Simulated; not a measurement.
**C₃H₆OSi: geometry optimisation**

The task: find the minimum of C₃H₆OSi nearest to the start.

Computed with an electronic-structure code. Level: RKS PBE-D4/def2-SVP.

## Step 1: The system as given

11 atoms, charge 0, spin multiplicity 1.

Atoms are counted from 1 here; the program's logs count them from 0.

Bond lengths: C1–C2 1.320 Å, C1–H6 1.106 Å, C1–H7 1.106 Å, C2–C3 1.327 Å, C3–O4 1.380 Å, C3–Si5 1.895 Å, O4–H8 0.978 Å, Si5–H9 1.505 Å, Si5–H10 1.505 Å, Si5–H11 1.500 Å. Angles: C2–C1–H6 121.9°, C2–C1–H7 121.8°, H6–C1–H7 116.3°, C1–C2–C3 178.2°, C2–C3–O4 125.6°, C2–C3–Si5 120.8°, O4–C3–Si5 113.6°, C3–O4–H8 108.0°, C3–Si5–H9 109.9°, C3–Si5–H10 109.9°, C3–Si5–H11 108.6°, H9–Si5–H10 108.4°, H9–Si5–H11 110.0°, H10–Si5–H11 110.1°.

Geometry (Å):

```
C    -2.1356    0.6579   -0.2094
C    -0.9901    0.0669    0.0748
C     0.1817   -0.4976    0.3393
O     0.3769   -1.6067    1.1366
Si    1.7842    0.2067   -0.3872
H    -2.7421    0.3653   -1.0871
H    -2.5416    1.4748    0.4165
H    -0.4958   -1.8970    1.4694
H     2.7093    0.6247    0.7233
H     2.4777   -0.8426   -1.2129
H     1.4408    1.3907   -1.2425
```

## Step 2: Relaxation

Contents of input.yaml:

```yaml
crystal:
  periodic: [false, false, false]
  atoms:
    - { symbol: C, position_ang: [-2.135609, 0.657871, -0.209424] }
    - { symbol: C, position_ang: [-0.990129, 0.06693, 0.074804] }
    - { symbol: C, position_ang: [0.181684, -0.497583, 0.339254] }
    - { symbol: O, position_ang: [0.376909, -1.606656, 1.136616] }
    - { symbol: Si, position_ang: [1.784168, 0.206682, -0.387232] }
    - { symbol: H, position_ang: [-2.742139, 0.365297, -1.087117] }
    - { symbol: H, position_ang: [-2.54156, 1.47478, 0.416455] }
    - { symbol: H, position_ang: [-0.495825, -1.896971, 1.469424] }
    - { symbol: H, position_ang: [2.709258, 0.624652, 0.723297] }
    - { symbol: H, position_ang: [2.477674, -0.842594, -1.212929] }
    - { symbol: H, position_ang: [1.44077, 1.390691, -1.242549] }
basis:
  gaussian: { orbitals: def2-SVP }
hamiltonian:
  xc: pbe
  dispersion: d4
output:
  forces: true
relax:
  f_tol: 0.003
  max_steps: 120
```

On the command line:

```bash
$ dft run input.yaml --threads 1 --pin off --max-ram 2560MiB --backend cpu --events-out ev --progress --plain --runs-dir out
```

The program printed:

```text
Warning: RAYON_NUM_THREADS=1 ignored (pool sized by the plan → 1); use --threads N
The last accepted step is kept in <dir> (removed where the run ends without a failure and the disk answers)
Engine: dft, x86_64-unknown-linux-gnu
Functional definition: PBE
  parameter kappa = 0.804
  parameter beta = 0.06672455060314922
  exchange = pbe_x(kappa = kappa, mu = beta*pi^2/3)
  correlation = pbe_c(beta = beta)
1161 factors; their error is unknown
mean field evaluation 1: about -13107.0245 eV, gradient 5.4e1 eV
mean field evaluation 2: about -13100.2243 eV, gradient 7.5e1 eV
mean field evaluation 4: about -13114.2463 eV, gradient 8.9e0 eV
mean field evaluation 8: about -13114.4539 eV, gradient 1.5e-1 eV
mean field evaluation 16: about -13114.3867 eV, gradient 2.6e-4 eV
mean field -13114.38667921 eV, -481.9448212103 hartree, gradient 1.8e-5 eV, S^2 0.000000; 0 other end points of the search recorded, 0 dependent functions left out
the calculation of the forces begins
reference -13114.38671744 eV, -481.9448226152 hartree; 23, 23 occupied and 81, 81 virtual orbitals, 1161 factors
relax step   1: F+E_penalty+E_count = -13114.60421429 eV  Δ(F+E_penalty+E_count) = +0.000e0 eV  max|allowed force component| = 1.728e-2 eV/Å  Δτ_max = 0.0000 Å  (29 SCF iters, accepted)
these checks for a lower state are left out or cut short: starts, cluster_reference, orbital_swaps, neighbouring_geometries, increment
1161 factors; their error is unknown
mean field -13114.38654725 eV, -481.9448163609 hartree, gradient 1.3e-5 eV, S^2 0.000000; 0 other end points of the search recorded, 0 dependent functions left out
the calculation of the forces begins
reference -13114.38658547 eV, -481.9448177657 hartree; 23, 23 occupied and 81, 81 virtual orbitals, 1161 factors
relax step   2: F+E_penalty+E_count = -13114.60409614 eV  Δ(F+E_penalty+E_count) = +1.181e-4 eV  max|allowed force component| = 1.716e-2 eV/Å  Δτ_max = 0.0100 Å  (32 SCF iters, rejected (line search))
these checks for a lower state are left out or cut short: starts, cluster_reference, orbital_swaps, neighbouring_geometries, increment
1161 factors; their error is unknown
mean field evaluation 32: about -13114.3867 eV, gradient 1.2e-5 eV
mean field -13114.38667662 eV, -481.9448211152 hartree, gradient 1.2e-5 eV, S^2 0.000000; 0 other end points of the search recorded, 0 dependent functions left out
the calculation of the forces begins
reference -13114.38671485 eV, -481.9448225200 hartree; 23, 23 occupied and 81, 81 virtual orbitals, 1161 factors
relax step   3: F+E_penalty+E_count = -13114.60422334 eV  Δ(F+E_penalty+E_count) = -9.050e-6 eV  max|allowed force component| = 1.056e-2 eV/Å  Δτ_max = 0.0015 Å  (23 SCF iters, accepted)
these checks for a lower state are left out or cut short: starts, cluster_reference, orbital_swaps, neighbouring_geometries, increment
1161 factors; their error is unknown
mean field -13114.38667009 eV, -481.9448208754 hartree, gradient 7.6e-6 eV, S^2 0.000000; 0 other end points of the search recorded, 0 dependent functions left out
the calculation of the forces begins
reference -13114.38670832 eV, -481.9448222801 hartree; 23, 23 occupied and 81, 81 virtual orbitals, 1161 factors
relax step   4: F+E_penalty+E_count = -13114.60422833 eV  Δ(F+E_penalty+E_count) = -4.991e-6 eV  max|allowed force component| = 3.242e-3 eV/Å  Δτ_max = 0.0010 Å  (23 SCF iters, accepted)
these checks for a lower state are left out or cut short: starts, cluster_reference, orbital_swaps, neighbouring_geometries, increment
1161 factors; their error is unknown
mean field -13114.38665953 eV, -481.9448204870 hartree, gradient 1.1e-5 eV, S^2 0.000000; 0 other end points of the search recorded, 0 dependent functions left out
the calculation of the forces begins
reference -13114.38669775 eV, -481.9448218918 hartree; 23, 23 occupied and 81, 81 virtual orbitals, 1161 factors
relax step   5: F+E_penalty+E_count = -13114.60423393 eV  Δ(F+E_penalty+E_count) = -5.601e-6 eV  max|allowed force component| = 6.410e-3 eV/Å  Δτ_max = 0.0025 Å  (23 SCF iters, accepted)
these checks for a lower state are left out or cut short: starts, cluster_reference, orbital_swaps, neighbouring_geometries, increment
1161 factors; their error is unknown
mean field -13114.38666262 eV, -481.9448206008 hartree, gradient 2.4e-5 eV, S^2 0.000000; 0 other end points of the search recorded, 0 dependent functions left out
the calculation of the forces begins
reference -13114.38670085 eV, -481.9448220055 hartree; 23, 23 occupied and 81, 81 virtual orbitals, 1161 factors
relax step   6: F+E_penalty+E_count = -13114.60424057 eV  Δ(F+E_penalty+E_count) = -6.637e-6 eV  max|allowed force component| = 1.141e-2 eV/Å  Δτ_max = 0.0029 Å  (22 SCF iters, accepted)
these checks for a lower state are left out or cut short: starts, cluster_reference, orbital_swaps, neighbouring_geometries, increment
1161 factors; their error is unknown
mean field -13114.38667403 eV, -481.9448210199 hartree, gradient 1.3e-5 eV, S^2 0.000000; 0 other end points of the search recorded, 0 dependent functions left out
the calculation of the forces begins
reference -13114.38671225 eV, -481.9448224247 hartree; 23, 23 occupied and 81, 81 virtual orbitals, 1161 factors
relax step   7: F+E_penalty+E_count = -13114.60424768 eV  Δ(F+E_penalty+E_count) = -7.110e-6 eV  max|allowed force component| = 1.005e-2 eV/Å  Δτ_max = 0.0035 Å  (24 SCF iters, accepted)
these checks for a lower state are left out or cut short: starts, cluster_reference, orbital_swaps, neighbouring_geometries, increment
1161 factors; their error is unknown
mean field -13114.38668883 eV, -481.9448215639 hartree, gradient 2.0e-5 eV, S^2 0.000000; 0 other end points of the search recorded, 0 dependent functions left out
the calculation of the forces begins
reference -13114.38672705 eV, -481.9448229686 hartree; 23, 23 occupied and 81, 81 virtual orbitals, 1161 factors
relax step   8: F+E_penalty+E_count = -13114.60425399 eV  Δ(F+E_penalty+E_count) = -6.317e-6 eV  max|allowed force component| = 4.561e-3 eV/Å  Δτ_max = 0.0051 Å  (24 SCF iters, accepted)
these checks for a lower state are left out or cut short: starts, cluster_reference, orbital_swaps, neighbouring_geometries, increment
1161 factors; their error is unknown
mean field evaluation 64: about -13114.3867 eV, gradient 4.5e-2 eV
mean field -13114.38669055 eV, -481.9448216271 hartree, gradient 1.0e-5 eV, S^2 0.000000; 0 other end points of the search recorded, 0 dependent functions left out
the calculation of the forces begins
reference -13114.38672877 eV, -481.9448230319 hartree; 23, 23 occupied and 81, 81 virtual orbitals, 1161 factors
relax step   9: F+E_penalty+E_count = -13114.60425535 eV  Δ(F+E_penalty+E_count) = -1.354e-6 eV  max|allowed force component| = 3.495e-3 eV/Å  Δτ_max = 0.0015 Å  (23 SCF iters, accepted)
these checks for a lower state are left out or cut short: starts, cluster_reference, orbital_swaps, neighbouring_geometries, increment
1161 factors; their error is unknown
mean field -13114.38669125 eV, -481.9448216529 hartree, gradient 8.3e-6 eV, S^2 0.000000; 0 other end points of the search recorded, 0 dependent functions left out
the calculation of the forces begins
reference -13114.38672948 eV, -481.9448230577 hartree; 23, 23 occupied and 81, 81 virtual orbitals, 1161 factors
relax step  10: F+E_penalty+E_count = -13114.60425602 eV  Δ(F+E_penalty+E_count) = -6.764e-7 eV  max|allowed force component| = 2.125e-3 eV/Å  Δτ_max = 0.0011 Å  (23 SCF iters, accepted)
1161 factors; their error is unknown
mean field -13114.38669125 eV, -481.9448216529 hartree, gradient 8.1e-6 eV, S^2 0.000000; 1 other end points of the search recorded, 0 dependent functions left out
the calculation of the forces begins
reference -13114.38672948 eV, -481.9448230577 hartree; 23, 23 occupied and 81, 81 virtual orbitals, 1161 factors
Total energy: -13114.60429425 eV, -481.9528184156 hartree
Atom 0 at    -2.135158     0.655888    -0.212881 Å, force    -0.002076    -0.001259    -0.000609 eV/Å
Atom 1 at    -0.989748     0.067223     0.076378 Å, force     0.002086     0.001175     0.000908 eV/Å
Atom 2 at     0.182599    -0.495050     0.343655 Å, force     0.000743     0.000439    -0.000552 eV/Å
Atom 3 at     0.377824    -1.602490     1.143333 Å, force     0.001530     0.000413    -0.001261 eV/Å
Atom 4 at     1.783566     0.207108    -0.386594 Å, force    -0.002125    -0.001279     0.001085 eV/Å
Atom 5 at    -2.739069     0.358684    -1.090847 Å, force     0.000194     0.000317     0.000061 eV/Å
Atom 6 at    -2.544266     1.474603     0.408555 Å, force     0.000511     0.000332    -0.000222 eV/Å
Atom 7 at    -0.495288    -1.894674     1.473693 Å, force    -0.000836    -0.000186     0.000481 eV/Å
Atom 8 at     2.718286     0.610924     0.721181 Å, force    -0.000055    -0.000067    -0.000114 eV/Å
Atom 9 at     2.466057    -0.838790    -1.225809 Å, force    -0.000114     0.000338     0.000181 eV/Å
Atom 10 at     1.440400     1.399672    -1.230065 Å, force     0.000143    -0.000222     0.000042 eV/Å
Dipole moment:    -0.305808    -0.012634     0.049074 e Å
```

It took 69 s on 1 thread of Intel Xeon at 2.50GHz (Skylake/Cascade Lake), shared host; peak memory 0.15 GiB.

Along the way:

| step | energy from step 1 (eV) | largest force component (eV/Å) |
| --- | --- | --- |
| 1 | 0.0000 | 0.0173 |
| 2 | 0.0001 | 0.0172 |
| 3 | 0.0000 | 0.0106 |
| 4 | 0.0000 | 0.0032 |
| 5 | 0.0000 | 0.0064 |
| 6 | 0.0000 | 0.0114 |
| 7 | 0.0000 | 0.0101 |
| 8 | 0.0000 | 0.0046 |
| 9 | 0.0000 | 0.0035 |
| 10 | 0.0000 | 0.0021 |

Distances of close pairs at the start and the end, largest changes first:

| bond | before (Å) | after (Å) | change (Å) |
| --- | --- | --- | --- |
| C3–Si5 | 1.895 | 1.895 | -0.001 |
| Si5–H10 | 1.505 | 1.505 | +0.000 |
| C2–C3 | 1.327 | 1.327 | +0.000 |
| O4–H8 | 0.978 | 0.978 | +0.000 |
| Si5–H9 | 1.505 | 1.505 | +0.000 |
| C3–O4 | 1.380 | 1.380 | +0.000 |
| C1–H6 | 1.106 | 1.106 | +0.000 |
| Si5–H11 | 1.500 | 1.500 | +0.000 |

## Step 3: Results

```
             quantity      value
        energy gained  0.0000 eV
root mean square move    0.010 Å
        dipole moment     1.49 D
```

Bond lengths: C1–C2 1.320 Å, C1–H6 1.106 Å, C1–H7 1.106 Å, C2–C3 1.327 Å, C3–O4 1.380 Å, C3–Si5 1.895 Å, O4–H8 0.978 Å, Si5–H9 1.505 Å, Si5–H10 1.505 Å, Si5–H11 1.500 Å. Angles: C2–C1–H6 121.9°, C2–C1–H7 121.9°, H6–C1–H7 116.3°, C1–C2–C3 178.1°, C2–C3–O4 125.6°, C2–C3–Si5 120.8°, O4–C3–Si5 113.7°, C3–O4–H8 108.0°, C3–Si5–H9 109.9°, C3–Si5–H10 109.9°, C3–Si5–H11 108.5°, H9–Si5–H10 108.4°, H9–Si5–H11 110.0°, H10–Si5–H11 110.0°. No frequencies were computed here.
